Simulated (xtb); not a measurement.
**A workflow on GaPH3F3 (SMILES [F][Ga-]([F])([F])[PH3+])**

Aim: an optimisation with harmonic vibrations (singlet GaPH3F3, GFN1-xTB), then an optimisation with harmonic vibrations (singlet [GaPH2F3]−, GFN1-xTB) of F3GaH3P and its partners. 

The results are computed with xtb 6.7.1 later snapshot.

### Step 1. The system as given

GaPH3F3 has 8 atoms, charge 0, and is taken as a singlet. As SMILES, `[F][Ga-]([F])([F])[PH3+]`. The shape is that of a PBE0-D4/def2-TZVP optimisation. The run starts from this shape.

Bond lengths: F1–Ga2 1.754 Å, Ga2–F3 1.754 Å, Ga2–F4 1.754 Å, Ga2–P5 2.493 Å, P5–H6 1.406 Å, P5–H7 1.406 Å, P5–H8 1.406 Å. Some angles: F1–Ga2–F3 117.0°, F1–Ga2–F4 117.0°, F1–Ga2–P5 100.2°, F3–Ga2–F4 117.0°, F3–Ga2–P5 100.1°, F4–Ga2–P5 100.2°, Ga2–P5–H6 117.2°, Ga2–P5–H7 117.2°, Ga2–P5–H8 117.2°, H6–P5–H7 100.7°.

### Step 2. An optimisation with harmonic vibrations at GFN1-xTB (ALPB water) (run 1)

File struc.tmol:

```
$coord
     -0.284214809144     -3.855608212074      2.412991288535  f
      1.391027400337     -2.212869291937      0.072565483186  ga
      4.363944539598     -1.014782928924      0.914438471706  f
      1.021585942973     -3.255998112730     -3.051151800821  f
     -1.098308823632      1.784090434259     -0.083525894708  p
     -3.156787491187      2.000842020754      1.582645629374  h
     -2.262380116402      2.402786767462     -2.390692520264  h
      0.199366106148      4.043635961474      0.437093652626  h
$end
```

Launch:

```sh
$ xtb struc.tmol --ohess --alpb water --chrg 0 --gfn 1 > run.log 2> xtb.err
```

The log of the run:

```text
* xtb version 6.7.1
[...]
      * Solvation model:               ALPB
        Solvent                        water
[...]
        Solvent mass                       1.8000E+01 g/mol
[...]
          :  # basis functions                  38          :
[...]
          :  # electrons                        32          :
[...]
          :  Hamiltonian                  GFN1-xTB          :
[...]
          :  net charge                          0          :
          :  unpaired electrons                  0          :
[...]
   *** convergence criteria satisfied after 9 iterations ***
[...]
   *** GEOMETRY OPTIMIZATION CONVERGED AFTER 7 ITERATIONS ***
[...]
   *** convergence criteria satisfied after 3 iterations ***
[...]
         ::                     SUMMARY                     ::
         :::::::::::::::::::::::::::::::::::::::::::::::::::::
         :: total energy             -21.166186259289 Eh    ::
         :: w/o Gsasa/hb/shift       -21.166153207845 Eh    ::
         :: gradient norm              0.000458422355 Eh/a0 ::
         :: HOMO-LUMO gap              6.563383466755 eV    ::
         ::.................................................::
         :: SCC energy               -21.222770521597 Eh    ::
         :: -> electrostatic           0.121529945239 Eh    ::
         :: -> Gsolv                  -0.025161375265 Eh    ::
         ::    -> Gelec               -0.025128323821 Eh    ::
         ::    -> Gsasa               -0.000390087669 Eh    ::
         ::    -> Ghb                 -0.003888570447 Eh    ::
         ::    -> Gshift               0.004245606671 Eh    ::
         :: repulsion energy           0.058794199571 Eh    ::
         :: dispersion energy         -0.002209937263 Eh    ::
         :: halogen bond corr.         0.000000000000 Eh    ::
[...]
        16        2.0000           -0.4851122             -13.2006 (HOMO)
        17                         -0.2439123              -6.6372 (LUMO)
[...]
     #   Z sym  total        # sym  WBO       # sym  WBO       # sym  WBO
 ---------------------------------------------------------------------------
     1   9      1.076 --     2      0.937
     2  31      3.489 --     1      0.937     4      0.937     3      0.937
                             5      0.571
     3   9      1.076 --     2      0.937
     4   9      1.076 --     2      0.937
     5  15      3.417 --     6      0.911     8      0.911     7      0.911
                             2      0.571
     6   1      0.974 --     5      0.911
     7   1      0.974 --     5      0.911
     8   1      0.974 --     5      0.911
 ---------------------------------------------------------------------------
[...]
 projected vibrational frequencies (cm⁻¹)
eigval :       -0.00    -0.00     0.00     0.00     0.00     0.00
eigval :      -67.43    85.92    91.24   149.72   151.93   156.76
eigval :      308.62   328.60   329.78   501.81   543.43   543.75
eigval :     1013.03  1112.56  1113.71  2456.77  2511.89  2513.71
 reduced masses (amu)
    1:      7.43    2:     13.08    3:     24.90    4:     22.50    5:     15.57    6:      8.59
    7:      1.04    8:      7.57    9:      7.61   10:     16.72   11:     17.07   12:     17.44
   13:      9.77   14:      1.20   15:      1.19   16:     19.01   17:     23.55   18:     23.54
[...]
         ::                  THERMODYNAMIC                  ::
         :::::::::::::::::::::::::::::::::::::::::::::::::::::
         :: total free energy         -21.167105410198 Eh   ::
         ::.................................................::
         :: total energy              -21.166186261305 Eh   ::
         :: zero point energy           0.031696703461 Eh   ::
         :: G(RRHO) w/o ZPVE           -0.032615852355 Eh   ::
         :: G(RRHO) contrib.           -0.000919148894 Eh   ::
         :::::::::::::::::::::::::::::::::::::::::::::::::::::
imag cut-off (cm-1) :    5.00
 found            1  significant imaginary frequency
 writing imag mode distorted coords to xtbhess.coord
 for further optimization.
[...]
          | TOTAL ENERGY              -21.166186261305 Eh   |
          | TOTAL ENTHALPY            -21.125411642638 Eh   |
          | TOTAL FREE ENERGY         -21.167105410198 Eh   |
          | GRADIENT NORM               0.000458418513 Eh/α |
[...]
```

Standard error:

```text
normal termination of xtb
```

It also wrote vibspectrum:

```text
$vibrational spectrum
#  mode     symmetry     wave number   IR intensity    selection rules
#                         cm**(-1)      (km*mol⁻¹)        IR
     1                      -0.00         0.00000          -
     2                      -0.00         0.00000          -
     3                       0.00         0.00000          -
     4                       0.00         0.00000          -
     5                       0.00         0.00000          -
     6                       0.00         0.00000          -
     7        a            -67.43         0.28792         YES
     8        a             85.92         0.29972         YES
     9        a             91.24         0.64675         YES
    10        a            149.72        25.84747         YES
    11        a            151.93        53.09242         YES
    12        a            156.76        96.28179         YES
    13        a            308.62        30.65260         YES
    14        a            328.60        35.47398         YES
    15        a            329.78        35.21657         YES
    16        a            501.81        66.82862         YES
    17        a            543.43       131.16948         YES
    18        a            543.75       131.03476         YES
    19        a           1013.03        98.68928         YES
    20        a           1112.56        11.16909         YES
    21        a           1113.71        11.08864         YES
    22        a           2456.77       127.06670         YES
    23        a           2511.89       215.43034         YES
    24        a           2513.71       215.73340         YES
$end
```

Run time: 0.27 s. Hardware: 1 thread of Arm Neoverse V2, shared host.

### Step 3. [GaPH2F3]−: an optimisation with harmonic vibrations at GFN1-xTB (ALPB water) (run 2)

File coord:

```
$coord
     -0.284214809144     -3.855608212074      2.412991288535  f
      1.391027400337     -2.212869291937      0.072565483186  ga
      4.363944539598     -1.014782928924      0.914438471706  f
      1.021585942973     -3.255998112730     -3.051151800821  f
     -1.098308823632      1.784090434259     -0.083525894708  p
     -3.156787491187      2.000842020754      1.582645629374  h
      0.199366106148      4.043635961474      0.437093652626  h
$end
```

Launch:

```sh
$ xtb coord --ohess --gfn 1 --alpb water --chrg -1 > coord.out 2> xtb.err
```

The log of the run, shortened:

```text
* xtb version 6.7.1
[...]
      * Solvation model:               ALPB
        Solvent                        water
[...]
        Solvent mass                       1.8000E+01 g/mol
[...]
          :  # basis functions                  36          :
[...]
          :  # electrons                        32          :
[...]
          :  Hamiltonian                  GFN1-xTB          :
[...]
          :  net charge                         -1          :
          :  unpaired electrons                  0          :
[...]
   *** convergence criteria satisfied after 10 iterations ***
[...]
   *** GEOMETRY OPTIMIZATION CONVERGED AFTER 13 ITERATIONS ***
[...]
   *** convergence criteria satisfied after 3 iterations ***
[...]
         ::                     SUMMARY                     ::
         :::::::::::::::::::::::::::::::::::::::::::::::::::::
         :: total energy             -20.964961296426 Eh    ::
         :: w/o Gsasa/hb/shift       -20.966680131380 Eh    ::
         :: gradient norm              0.000803123270 Eh/a0 ::
         :: HOMO-LUMO gap              5.431999361889 eV    ::
         ::.................................................::
         :: SCC energy               -20.997761037172 Eh    ::
         :: -> electrostatic           0.234701906292 Eh    ::
         :: -> Gsolv                  -0.089254087053 Eh    ::
         ::    -> Gelec               -0.090972922008 Eh    ::
         ::    -> Gsasa               -0.000659537709 Eh    ::
         ::    -> Ghb                 -0.001867234007 Eh    ::
         ::    -> Gshift               0.004245606671 Eh    ::
         :: repulsion energy           0.034666115470 Eh    ::
         :: dispersion energy         -0.001866374724 Eh    ::
         :: halogen bond corr.         0.000000000000 Eh    ::
[...]
        16        2.0000           -0.3677440             -10.0068 (HOMO)
        17                         -0.1681217              -4.5748 (LUMO)
[...]
          | TOTAL ENERGY              -20.964961293969 Eh   |
          | TOTAL ENTHALPY            -20.935242570635 Eh   |
          | TOTAL FREE ENERGY         -20.977081901126 Eh   |
          | GRADIENT NORM               0.000803116033 Eh/α |
[...]
```

Standard error:

```text
normal termination of xtb
```

Run time: 0.24 s. Hardware: 1 thread of Arm Neoverse V2, shared host.

### Step 4. Summary of results

| quantity | value |
| --- | --- |
| run 1, GFN1-xTB: total energy at the end | -21.16619 Eh |
| run 1, GFN1-xTB: dipole moment | 9.84 D |
| run 1, GFN1-xTB: HOMO energy | -13.20 eV |
| run 1, GFN1-xTB: LUMO energy | -6.64 eV |
| run 1, GFN1-xTB: HOMO–LUMO gap | 6.56 eV |
| run 1, GFN1-xTB: dispersion energy | -5.80 kJ/mol |
| run 1, GFN1-xTB: solvent term in the energy | -66.1 kJ/mol |
| run 1, GFN1-xTB: lowest harmonic wavenumber | 67i cm⁻¹ (imaginary) |
| run 1, GFN1-xTB: highest harmonic wavenumber | 2514 cm⁻¹ |
| [GaPH2F3]−: total energy at the end | -20.96496 Eh |
| [GaPH2F3]−: HOMO energy | -10.01 eV |
| [GaPH2F3]−: LUMO energy | -4.57 eV |
| [GaPH2F3]−: HOMO–LUMO gap | 5.43 eV |
| [GaPH2F3]−: dispersion energy | -4.90 kJ/mol |
| [GaPH2F3]−: solvent term in the energy | -234.3 kJ/mol |
| [GaPH2F3]−: lowest harmonic wavenumber | 49i cm⁻¹ (imaginary) |
| [GaPH2F3]−: highest harmonic wavenumber | 2253 cm⁻¹ |

1 mode is imaginary (lowest 67i cm⁻¹): a first-order saddle point. Mulliken charges (run 1, GFN1-xTB) run from -0.38 on F3 to +0.68 on Ga2. 1 mode is imaginary (lowest 49i cm⁻¹): a first-order saddle point. Mulliken charges ([GaPH2F3]−) run from -0.48 on F4 to +0.44 on Ga2.
